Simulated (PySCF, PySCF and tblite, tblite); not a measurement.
# C6H12O: a path driven as ring inversion, and NMR exchange

Aim: the barrier and rate of ring inversion in C6H12O (`C1CCCOCC1`), and what it does to NMR lines.

Programs: PySCF 2.14.0 with density-fitted response routines of our own, and tblite 0.8.0. All values are computed, except where a source is named. Atoms count from 0 throughout.

## (1) The starting structure

19 atoms, charge 0, multiplicity 1; geometry from: force field or distance geometry start.

Bonds of the start (Å): C0–C1 1.52, C0–C6 1.53, C0–H7 1.09, C0–H8 1.10, C1–C2 1.52, C1–H10 1.11, C1–H9 1.10, C2–C3 1.53, C2–H11 1.10, C2–H12 1.09, C3–H13 1.10, C3–H14 1.09, C3–O4 1.41, C5–C6 1.52, C5–H15 1.08, C5–H16 1.10, C6–H17 1.10, C6–H18 1.11, O4–C5 1.42.

## (2) GFN2-xTB relaxation, start minimum

Job settings and geometry (Å):

```
{"job": {"xc": "GFN2-xTB", "basis": "xTB", "kind": "relax"}, "charge": 0, "multiplicity": 1}
C     -0.277100    -1.390000    -0.292300
C      1.138200    -1.007500     0.094500
C      1.605800     0.371100    -0.344100
C      0.658600     1.510500     0.052500
O     -0.520000     1.444800    -0.724100
C     -1.628200     0.799500    -0.118500
C     -1.336700    -0.578800     0.463300
H     -0.420900    -1.289900    -1.370100
H     -0.423600    -2.450000    -0.043800
H      1.825500    -1.753700    -0.320100
H      1.248900    -1.091600     1.191700
H      1.693000     0.364200    -1.438300
H      2.587500     0.567100     0.078800
H      0.441300     1.500200     1.131700
H      1.142200     2.466200    -0.165600
H     -2.396000     0.707100    -0.877400
H     -2.037300     1.460900     0.660200
H     -2.281900    -1.147100     0.493600
H     -1.029000    -0.473500     1.520600
```

Launch:

```sh
$ OMP_NUM_THREADS=1 python ens_run.py task.json out
```

This one command runs the whole study; its stages follow in the order run.

The log of the run:

```text
step      E/eV     max force
  0    -626.76915    0.910
  1    -626.79495    0.326
  2    -626.80176    0.276
  3    -626.81239    0.242
  4    -626.81683    0.160
  5    -626.81883    0.091
  6    -626.81986    0.079
  7    -626.82081    0.084
  8    -626.82146    0.059
  9    -626.82189    0.051
 10    -626.82230    0.051
 11    -626.82292    0.068
 12    -626.82379    0.080
 13    -626.82476    0.067
 14    -626.82552    0.051
 15    -626.82602    0.045
 16    -626.82638    0.045
 17    -626.82668    0.041
 18    -626.82692    0.036
 19    -626.82709    0.030
 20    -626.82720    0.025
 21    -626.82729    0.019
 22    -626.82735    0.017
 23    -626.82740    0.017
 24    -626.82745    0.019
 25    -626.82748    0.014
 26    -626.82751    0.012
 27    -626.82752    0.009
 28    -626.82754    0.009
 29    -626.82755    0.008
 30    -626.82756    0.007
 31    -626.82757    0.007
 32    -626.82757    0.005
 33    -626.82757    0.003
 34    -626.82757    0.004
 35    -626.82758    0.004
 36    -626.82758    0.004
 37    -626.82758    0.003
 38    -626.82758    0.003
```

It took 0.23 s on 1 thread of Arm Neoverse V1, shared host.

Relaxing gained 0.058 eV and moved the atoms by 0.05 Å on average (rms).

## (3) Relaxed scan, ring torsion 1 driven

Job settings and geometry (Å):

```
{"job": {"xc": "GFN2-xTB", "basis": "xTB", "coordinate": [["t", [0, 1, 2, 3], 1.0]], "kind": "drive"}, "charge": 0, "multiplicity": 1}
C     -0.278337    -1.372571    -0.292286
C      1.149122    -1.021790     0.130152
C      1.603452     0.353436    -0.352961
C      0.654680     1.489068     0.041808
O     -0.541377     1.455334    -0.707281
C     -1.630816     0.796429    -0.108414
C     -1.330314    -0.585305     0.491455
H     -0.401946    -1.184227    -1.359995
H     -0.437049    -2.439159    -0.117696
H      1.834380    -1.771268    -0.273175
H      1.218921    -1.066681     1.220533
H      1.671796     0.350145    -1.442577
H      2.595424     0.568725     0.049800
H      0.447240     1.470721     1.118401
H      1.128394     2.447258    -0.199960
H     -2.357782     0.701206    -0.919738
H     -2.071334     1.435909     0.674721
H     -2.270381    -1.139722     0.514544
H     -0.993876    -0.478256     1.525204
```

The log of the run:

```text
point  coordinate     E/eV
  0     41.000     -626.79186
  1     27.900     -626.70700
  2     14.400     -626.60504
  3      0.700     -626.51990
  4    -13.300     -626.48452
  5    -27.300     -626.50479
  6    -40.900     -626.70135
  7    -53.700     -626.72422
```

It took 1.7 s on 1 thread of Arm Neoverse V1, shared host.

The highest point is number 4, 7.1 kcal/mol above the first.

## (4) Relaxed scan, ring torsion 6 driven

Job settings and geometry (Å):

```
{"job": {"xc": "GFN2-xTB", "basis": "xTB", "coordinate": [["t", [5, 6, 0, 1], 1.0]], "kind": "drive"}, "charge": 0, "multiplicity": 1}
C     -0.295286    -1.386012    -0.397057
C      1.168490    -0.979207    -0.182934
C      1.334435     0.464952     0.290804
C      0.616500     1.487543    -0.590742
O     -0.739285     1.205765    -0.859068
C     -1.495538     0.760444     0.241558
C     -1.247855    -0.727499     0.600967
H     -0.611555    -1.103970    -1.401965
H     -0.377392    -2.471483    -0.313507
H      1.716083    -1.121496    -1.116574
H      1.621807    -1.631188     0.568200
H      2.395808     0.722132     0.303966
H      0.968131     0.555331     1.314766
H      0.699555     2.478395    -0.112662
H      1.087313     1.539517    -1.576261
H     -2.533224     0.896783    -0.074114
H     -1.318846     1.406723     1.112918
H     -2.200810    -1.258154     0.582411
H     -0.844212    -0.817448     1.610605
```

The log of the run:

```text
point  coordinate     E/eV
  0     63.100     -626.68585
  1     50.000     -626.59550
  2     36.500     -626.49365
  3     22.700     -626.51085
  4      8.400     -626.49185
  5     -5.500     -626.54462
  6    -19.300     -626.64083
  7    -32.500     -626.74028
  8    -45.500     -626.81125
  9    -58.200     -626.82159
 10    -70.600     -626.74521
 11    -83.100     -626.57124
```

Wall time 2.4 s (1 thread of Arm Neoverse V1, shared host).

The highest point is number 4, 4.5 kcal/mol above the first.

## (5) Relaxed scan, ring torsion 3 driven

Job settings and geometry (Å):

```
{"job": {"xc": "GFN2-xTB", "basis": "xTB", "coordinate": [["t", [2, 3, 4, 5], 1.0]], "kind": "drive"}, "charge": 0, "multiplicity": 1}
C     -0.195301    -1.500017     0.290350
C      0.984838    -0.907187    -0.481105
C      1.467589     0.416603     0.115084
C      0.686301     1.636999    -0.395201
O     -0.677355     1.421761    -0.666492
C     -1.413563     0.751880     0.334654
C     -1.506385    -0.752095     0.060754
H     -0.334779    -2.539795    -0.015316
H      0.042044    -1.501492     1.357791
H      0.702831    -0.756605    -1.524484
H      1.808668    -1.624059    -0.454354
H      2.518320     0.576350    -0.134247
H      1.399520     0.358877     1.203815
H      0.799339     2.460242     0.330009
H      1.095144     1.968479    -1.353769
H     -2.421105     1.181571     0.298507
H     -0.993645     0.944457     1.329182
H     -1.816197    -0.875379    -0.978845
H     -2.282315    -1.178036     0.700339
```

The log of the run:

```text
point  coordinate     E/eV
  0     35.200     -626.81640
  1     22.200     -626.79572
  2      9.000     -626.77915
  3     -4.100     -626.77669
  4    -17.300     -626.78605
  5    -30.300     -626.79937
  6    -43.200     -626.80223
  7    -56.000     -626.78632
  8    -69.300     -626.77563
  9    -82.800     -626.79992
 10    -95.400     -626.82663
```

Wall time 2.1 s (1 thread of Arm Neoverse V1, shared host).

The highest point is number 8, 0.9 kcal/mol above the first.

## (6) Nudged elastic band, leg 1

Job settings and geometry (Å):

```
{"job": {"xc": "GFN2-xTB", "basis": "xTB", "kind": "neb"}, "charge": 0, "multiplicity": 1}
C     -0.278337    -1.372571    -0.292286
C      1.149122    -1.021790     0.130152
C      1.603452     0.353436    -0.352961
C      0.654680     1.489068     0.041808
O     -0.541377     1.455334    -0.707281
C     -1.630816     0.796429    -0.108414
C     -1.330314    -0.585305     0.491455
H     -0.401946    -1.184227    -1.359995
H     -0.437049    -2.439159    -0.117696
H      1.834380    -1.771268    -0.273175
H      1.218921    -1.066681     1.220533
H      1.671796     0.350145    -1.442577
H      2.595424     0.568725     0.049800
H      0.447240     1.470721     1.118401
H      1.128394     2.447258    -0.199960
H     -2.357782     0.701206    -0.919738
H     -2.071334     1.435909     0.674721
H     -2.270381    -1.139722     0.514544
H     -0.993876    -0.478256     1.525204
```

The log of the run:

```text
image   E - E0 / eV
  0       0.0000
  1       0.1471
  2       0.3407
  3       0.2483
  4       0.1557
  5       0.1165
  6       0.1027
```

It took 1.7 s on 1 thread of Arm Neoverse V1, shared host.

The highest point is number 2, 7.9 kcal/mol above the first.

## (7) Saddle search, leg 1

Job settings and geometry (Å):

```
{"job": {"xc": "GFN2-xTB", "basis": "xTB", "kind": "saddle"}, "charge": 0, "multiplicity": 1}
C     -0.367613    -1.398191    -0.263139
C      1.134297    -1.096076    -0.169856
C      1.599731     0.369330     0.011570
C      0.584250     1.530234    -0.138316
O     -0.565969     1.264080    -0.900477
C     -1.629206     0.745423    -0.137658
C     -1.237281    -0.518949     0.632242
H     -0.708369    -1.271499    -1.292164
H     -0.504429    -2.449030     0.000908
H      1.598494    -1.493503    -1.074414
H      1.540187    -1.671386     0.665604
H      2.403924     0.542122    -0.704350
H      2.040383     0.472915     1.005344
H      0.279557     1.890768     0.854196
H      1.090323     2.357408    -0.646570
H     -2.409394     0.516543    -0.868115
H     -2.008533     1.511947     0.558044
H     -2.146951    -1.044918     0.925866
H     -0.693402    -0.257216     1.541284
```

The log of the run:

```text
step      E/eV     max force
  0    -626.48688   0.0393
  1    -626.48700   0.0729
  2    -626.48666   0.0198
  3    -626.48713   0.0365
  4    -626.48812   0.0362
  5    -626.48827   0.0144
  6    -626.48830   0.0000
lowest wavenumbers (cm-1): -204.8 104.4 250.4 299.7 377.8 396.8
```

Run time: 2.8 s. Hardware: 1 thread of Arm Neoverse V1, shared host.

Point group C1; 1 imaginary mode, 205i cm⁻¹, carried by C2, H12, H11, C1. Steps downhill from it reached both ends.

## (8) Nudged elastic band, leg 2

Job settings and geometry (Å):

```
{"job": {"xc": "GFN2-xTB", "basis": "xTB", "kind": "neb"}, "charge": 0, "multiplicity": 1}
C     -0.295286    -1.386012    -0.397057
C      1.168490    -0.979207    -0.182934
C      1.334435     0.464952     0.290804
C      0.616500     1.487543    -0.590742
O     -0.739285     1.205765    -0.859068
C     -1.495538     0.760444     0.241558
C     -1.247855    -0.727499     0.600967
H     -0.611555    -1.103970    -1.401965
H     -0.377392    -2.471483    -0.313507
H      1.716083    -1.121496    -1.116574
H      1.621807    -1.631188     0.568200
H      2.395808     0.722132     0.303966
H      0.968131     0.555331     1.314766
H      0.699555     2.478395    -0.112662
H      1.087313     1.539517    -1.576261
H     -2.533224     0.896783    -0.074114
H     -1.318846     1.406723     1.112918
H     -2.200810    -1.258154     0.582411
H     -0.844212    -0.817448     1.610605
```

The log of the run:

```text
image   E - E0 / eV
  0       0.0000
  1       0.0295
  2       0.0749
  3       0.1023
  4       0.0595
  5       0.0209
  6      -0.0001
```

It took 4 s on 1 thread of Arm Neoverse V1, shared host; peak memory 0.2 GiB.

The highest point is number 3, 2.4 kcal/mol above the first.

## (9) Saddle search, leg 2

Job settings and geometry (Å):

```
{"job": {"xc": "GFN2-xTB", "basis": "xTB", "kind": "saddle"}, "charge": 0, "multiplicity": 1}
C     -0.284504    -1.513558    -0.192275
C      1.125319    -0.920091    -0.403199
C      1.376055     0.397140     0.328171
C      0.694734     1.544713    -0.423534
O     -0.574205     1.199576    -0.921833
C     -1.487536     0.785813     0.062542
C     -1.284588    -0.655023     0.591546
H     -0.716295    -1.748356    -1.165465
H     -0.193391    -2.454633     0.356621
H      1.278094    -0.738044    -1.468546
H      1.872408    -1.649994    -0.086788
H      2.447488     0.600773     0.373183
H      1.008645     0.339364     1.352714
H      0.622580     2.433804     0.224239
H      1.275551     1.807636    -1.311750
H     -2.465206     0.873203    -0.418153
H     -1.461608     1.489766     0.908924
H     -2.246967    -1.170379     0.552808
H     -0.986572    -0.621708     1.640795
```

The log of the run:

```text
step      E/eV     max force
  0    -626.62257   0.0574
  1    -626.63779   0.0867
  2    -626.65050   0.1595
  3    -626.64403   0.0494
  4    -626.65222   0.0604
  5    -626.66006   0.0646
  6    -626.66632   0.0381
  7    -626.67456   0.0741
  8    -626.66924   0.0282
  9    -626.67384   0.0237
 10    -626.67779   0.0243
 11    -626.67895   0.0081
 12    -626.67897   0.0010
lowest wavenumbers (cm-1): -89.5 180.3 268.2 323.0 363.4 379.6
```

It took 4.2 s on 1 thread of Arm Neoverse V1, shared host; peak memory 0.2 GiB.

Point group Cs; 1 imaginary mode, 90i cm⁻¹, carried by C1, C0, C5, C3. Steps downhill from it reached both ends.

## (10) Nudged elastic band, leg 3

Job settings and geometry (Å):

```
{"job": {"xc": "GFN2-xTB", "basis": "xTB", "kind": "neb"}, "charge": 0, "multiplicity": 1}
C     -0.288920    -1.509861    -0.003236
C      0.995114    -0.906598    -0.586835
C      1.518497     0.277856     0.225887
C      0.670822     1.551450    -0.028000
O     -0.423947     1.334863    -0.886045
C     -1.540649     0.704531    -0.298026
C     -1.216103    -0.469691     0.626185
H     -0.821819    -2.042239    -0.793403
H     -0.030713    -2.238487     0.769532
H      0.809345    -0.561895    -1.604728
H      1.762452    -1.681963    -0.631897
H      2.550581     0.476616    -0.066240
H      1.522943     0.024415     1.287151
H      0.331037     1.989676     0.920995
H      1.274412     2.300468    -0.547251
H     -2.145794     0.368722    -1.144687
H     -2.123614     1.446589     0.273691
H     -2.158810    -0.945529     0.905024
H     -0.763976    -0.088454     1.543352
```

The log of the run:

```text
image   E - E0 / eV
  0       0.0000
  1       0.1167
  2       0.2505
  3       0.2254
  4       0.0782
  5      -0.0673
  6      -0.1027
```

Wall time 1.2 s (1 thread of Arm Neoverse V1, shared host); peak memory 0.2 GiB.

The highest point is number 2, 5.8 kcal/mol above the first.

## (11) Saddle search, leg 3

Job settings and geometry (Å):

```
{"job": {"xc": "GFN2-xTB", "basis": "xTB", "kind": "saddle"}, "charge": 0, "multiplicity": 1}
C     -0.179865    -1.566444     0.049249
C      1.032253    -0.866072    -0.563815
C      1.448392     0.348228     0.265153
C      0.750749     1.598668    -0.286743
O     -0.488401     1.304287    -0.885074
C     -1.472756     0.802578    -0.019372
C     -1.381842    -0.679324     0.452632
H     -0.515457    -2.331535    -0.652967
H      0.157182    -2.087917     0.949481
H      0.793348    -0.545163    -1.578933
H      1.848065    -1.588611    -0.625455
H      2.527879     0.499823     0.236770
H      1.161425     0.186564     1.305493
H      0.629682     2.354343     0.505105
H      1.343178     2.035220    -1.095192
H     -2.402243     0.937440    -0.579719
H     -1.527358     1.444164     0.874333
H     -2.285424    -1.183627     0.106751
H     -1.438809    -0.662622     1.542303
```

The log of the run:

```text
step      E/eV     max force
  0    -626.47445   0.0450
  1    -626.48039   0.0832
  2    -626.47784   0.0336
  3    -626.48053   0.0371
  4    -626.48313   0.0491
  5    -626.48568   0.0304
  6    -626.48783   0.0215
  7    -626.48824   0.0186
  8    -626.48830   0.0024
lowest wavenumbers (cm-1): -204.7 104.6 250.3 300.1 377.8 396.7
```

Wall time 2.7 s (1 thread of Arm Neoverse V1, shared host); peak memory 0.2 GiB.

Point group C1; 1 imaginary mode, 205i cm⁻¹, carried by C6, H18, H17, C0. Steps downhill from it reached both ends.

[end of part 1 of 3]
